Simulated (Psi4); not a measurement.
**CH3Cl2Pb− (SMILES [CH3][Pb-]([Cl])[Cl]) at M06-2X/def2-TZVPP (density fitting, core potential, sweep point 4)**

Aim: the vertical ionisation energy of CH3Cl2Pb− at M06-2X/def2-TZVPP (density fitting, core potential, sweep point 4), from 2 runs. 

The calculation is run with Psi4 1.11.

## 1. The system as given

CH3Cl2Pb− has 7 atoms, charge -1, and is taken as a singlet. As SMILES, `[CH3][Pb-]([Cl])[Cl]`. The shape comes from GFN2-xTB, which is rough for such elements, and wasn't checked as a minimum.

Bond lengths: C1–Pb2 2.401 Å, Pb2–Cl3 2.608 Å, Pb2–Cl4 2.609 Å, C1–H5 1.091 Å, C1–H6 1.085 Å, C1–H7 1.085 Å. Angles: C1–Pb2–Cl3 96.4°, C1–Pb2–Cl4 96.3°, Cl3–Pb2–Cl4 107.3°, Pb2–C1–H5 109.8°, Pb2–C1–H6 112.2°, Pb2–C1–H7 112.6°, H5–C1–H6 107.4°, H5–C1–H7 107.3°, H6–C1–H7 107.3°.

## 2. The energy at M06-2X/def2-TZVPP (density fitting, core potential, sweep point 4)

Contents of calc.inp:

```
memory 1600 mb

molecule geom {
  -1 1
  C     -1.95295636    -0.00321253    -0.01948308
  Pb     2.19533263     0.00325033    -1.85758188
  Cl     3.86666311    -3.96213207     0.54613085
  Cl     3.84636745     3.97847820     0.54467576
  H     -3.36847461    -0.27355675    -1.49282695
  H     -2.38300133     1.76387036     0.92823347
  H     -2.20396868    -1.50667864     1.35085182
  units au
  symmetry c1
}

set basis def2-TZVPP
set puream true
set scf_type df
set dft_radial_points 99
set dft_spherical_points 590

energy("m06-2x")
print_variables()
```

The run is started by

```console
$ psi4 calc.inp calc.out -n 1
```

calc.out:

```text
Psi4 1.11 release

   => Loading Basis Set <=

    Name: DEF2-TZVPP
    Role: ORBITAL
    Keyword: BASIS

    !!!  WARNING: ECP capability is in beta. Please check occupations closely.  !!!

         ---------------------------------------------------------
                                   SCF
                              RKS Reference
                        1 Threads,   1525 MiB Core
         ---------------------------------------------------------

  ==> Geometry <==

    Molecular point group: c1
    Full point group: C1

    Geometry (in Bohr), charge = -1, multiplicity = 1:

[... 141 lines left out ...]
 WARNING: Atomic UHF is not converging! Try casting from a smaller basis or call Rob at CCMST.
[... 13 lines left out ...]
   @DF-RKS iter   1: -1152.78644395212291   -1.54669e+00   4.67021e-03 DIIS/ADIIS
[... 2 lines left out ...]
   @DF-RKS iter   4: -1153.22896472701177   -1.28940e-02   1.97457e-04 DIIS/ADIIS
[... 2 lines left out ...]
   @DF-RKS iter   7: -1153.22967770266564   -1.63295e-05   4.61303e-06 DIIS
[... 2 lines left out ...]
  Energy and wave function converged.
[... 35 lines left out ...]
    Nuclear Repulsion Energy =            280.7601772419207578
[... 2 lines left out ...]
    DFT Exchange-Correlation Energy =     -37.8605296937582310
[... 2 lines left out ...]
    Total Energy =                      -1153.2296783562198925
[... 16 lines left out ...]
 Dipole Z            :        -57.4925166           55.4820960           -2.0104206
[... 2 lines left out ...]
 ------------------------------------------------------------------------------------

	total time  =         87 seconds =       1.45 minutes

  Variable Map:
  ----------------------------------------------------------------------------
  "CURRENT ENERGY"              =>   -1153.229678356220
  "CURRENT REFERENCE ENERGY"    =>   -1153.229678356220
  "DD SOLVATION ENERGY"         =>       0.000000000000
  "DFT FUNCTIONAL TOTAL ENERGY" =>   -1153.229678356220
  "DFT TOTAL ENERGY"            =>   -1153.229678356220
  "DFT VV10 ENERGY"             =>       0.000000000000
  "DFT XC ENERGY"               =>     -37.860529693758
  "GRID ELECTRONS ALPHA"        =>      32.999999299994
  "GRID ELECTRONS BETA"         =>      32.999999299994
  "GRID ELECTRONS TOTAL"        =>      65.999998599988
  "NUCLEAR REPULSION ENERGY"    =>     280.760177241921
  "ONE-ELECTRON ENERGY"         =>   -2233.847963193244
  "PCM POLARIZATION ENERGY"     =>       0.000000000000
  "PE ENERGY"                   =>       0.000000000000
  "SCF ITERATION ENERGY"        =>   -1153.229678356220
  "SCF ITERATIONS"              =>       9.000000000000
  "SCF TOTAL ENERGY"            =>   -1153.229678356220
  "TWO-ELECTRON ENERGY"         =>     837.718637288862
  "XC GRID RADIAL POINTS"       =>      99.000000000000
  "XC GRID SPHERICAL POINTS"    =>     590.000000000000
  "XC GRID TOTAL POINTS"        =>  388218.000000000000

  Array Variable Map:
  ----------------------------------------------------------------------------
  "CURRENT DIPOLE"              =>      -0.736742287707 ... -2.010420632419 1 by 3
  "SCF DIPOLE"                  =>      -0.736742287707 ... -2.010420632419 1 by 3
  "SCF TOTAL ENERGIES"          =>   -1151.239758951624 ... -1153.229678356220 1 by 10

    Psi4 run time: 0:01:27.02
```

Wall time 89 s (1 thread of AMD EPYC 7R43 (Zen 3), shared host); peak memory 1.4 GiB.

## 3. Doublet neutral CH3Cl2Pb at the same level

Contents of ch3cl2pb.in:

```
memory 1600 MB

molecule molecule1 {
  0 2
  C     -1.95295636    -0.00321253    -0.01948308
  Pb     2.19533263     0.00325033    -1.85758188
  Cl     3.86666311    -3.96213207     0.54613085
  Cl     3.84636745     3.97847820     0.54467576
  H     -3.36847461    -0.27355675    -1.49282695
  H     -2.38300133     1.76387036     0.92823347
  H     -2.20396868    -1.50667864     1.35085182
  units bohr
  symmetry c1
}

set globals {
  basis                def2-TZVPP
  reference            uks
  puream               true
  scf_type             df
  dft_radial_points    99
  dft_spherical_points 590
  maxiter              100
}

result, w = energy('m06-2x', return_wfn=True)
print_variables()
```

The run is started by

```console
$ psi4 ch3cl2pb.in ch3cl2pb.out -n 1
```

ch3cl2pb.out, cut to the lines that bear on the results:

```text
[...]
    !!!  WARNING: ECP capability is in beta. Please check occupations closely.  !!!
[...]
 WARNING: Atomic UHF is not converging! Try casting from a smaller basis or call Rob at CCMST.
[... 12 lines left out ...]
[...]
   @DF-UKS iter   3: -1153.07494114414317   -3.58295e-01   8.70719e-04 DIIS/ADIIS
[...]
   @DF-UKS iter  12: -1153.09167487577588   -1.39826e-07   2.96150e-07 DIIS
[...]
   @S^2 Expected:                7.500000000E-01
[...]
```

Wall time 3.8 min (1 thread of AMD EPYC 7R43 (Zen 3), shared host); peak memory 1.4 GiB.

## 4. Results

At M06-2X/def2-TZVPP (density fitting, core potential, sweep point 4):

```
                                                    quantity           value
                             singlet CH3Cl2Pb−: total energy  -1153.22968 Eh
                              singlet CH3Cl2Pb−: HOMO energy        -2.99 eV
                              singlet CH3Cl2Pb−: LUMO energy         3.93 eV
                            singlet CH3Cl2Pb−: HOMO–LUMO gap         6.92 eV
                      doublet neutral CH3Cl2Pb: total energy  -1153.09167 Eh
                     doublet neutral CH3Cl2Pb: dipole moment          5.77 D
doublet neutral CH3Cl2Pb: HOMO energy (highest over α and β)        -9.11 eV
 doublet neutral CH3Cl2Pb: LUMO energy (lowest over α and β)        -4.74 eV
                              doublet neutral CH3Cl2Pb: ⟨S²⟩           0.773
         vertical ionisation energy (to the doublet neutral)        3.755 eV
```

In words: Removing an electron at fixed nuclei costs 3.76 eV (362 kJ/mol). −ε(HOMO) before ionisation, 2.99 eV, is 0.77 eV below this ionisation energy.
